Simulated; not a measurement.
# Pt3F: the cost of one run

Method: DFT PBE, scalar-relativistic, plane waves, PAW.

3 further runs of the same task are left out: 3 set aside as unsound or not needed.

## Step 1: The starting structure

It takes space group Fm-3m (No. 225, cubic). Conventional cell: a = 6.358 Å, b = 6.358 Å, c = 6.358 Å, α = 90.00°, β = 90.00°, γ = 90.00°. Pt (site symmetry m-3m) is surrounded by 8 Pt at 2.75 Å. Pt (site symmetry -43m) is surrounded by 4 Pt at 2.75 Å and 4 F at 2.75 Å. F (site symmetry m-3m) is surrounded by 8 Pt at 2.75 Å.

Coordinates:

```
CELL_PARAMETERS angstrom
0.00000 3.17891 3.17891
3.17891 0.00000 3.17891
3.17891 3.17891 0.00000
ATOMIC_POSITIONS crystal
Pt 0.50000 0.50000 0.50000
Pt 0.25000 0.25000 0.25000
Pt 0.75000 0.75000 0.75000
F 0.00000 0.00000 0.00000
```

This is candidate A: anti-BiF3 (D0_3) type (Fm-3m, No. 225).

(A quick probe on a coarse mesh, which set the mesh and smearing, is not shown.)

## Step 3: A loose first relaxation (candidate A)

Contents of input.yaml:

```yaml
crystal:
  lattice:
    - [0.0, 3.1789068718, 3.1789068718]
    - [3.1789068718, 0.0, 3.1789068718]
    - [3.1789068718, 3.1789068718, 0.0]
  atoms:
    - { symbol: Pt, position: [0.5, 0.5, 0.5] }
    - { symbol: Pt, position: [0.25, 0.25, 0.25] }
    - { symbol: Pt, position: [0.75, 0.75, 0.75] }
    - { symbol: F, position: [0.0, 0.0, 0.0] }
basis:
  ecutwfc: 420
kpoints:
  mp_grid: { grid: [6, 6, 6] }
hamiltonian:
  xc: pbe
scf:
  occupations: { method: gaussian, width: 0.1 }
  lower_state_search: "off"
output:
  forces: true
  stress: true
  eigenvalues: true
relax:
  adjacent_minimum: "off"
  f_tol: 0.04
  max_steps: 70
  cell: { stress_tol: 0.4 }
```

Run with:

```console
$ dft run input.yaml --threads 1 --pin off --max-ram 2560MiB --backend cpu --events-out ev --progress --plain --runs-dir out
```

What time and memory should one allow on 1 thread of Intel Xeon Platinum 8259CL at 2.50GHz (Skylake/Cascade Lake), shared host?

About 9.5 s, with a peak of 0.4 GiB.
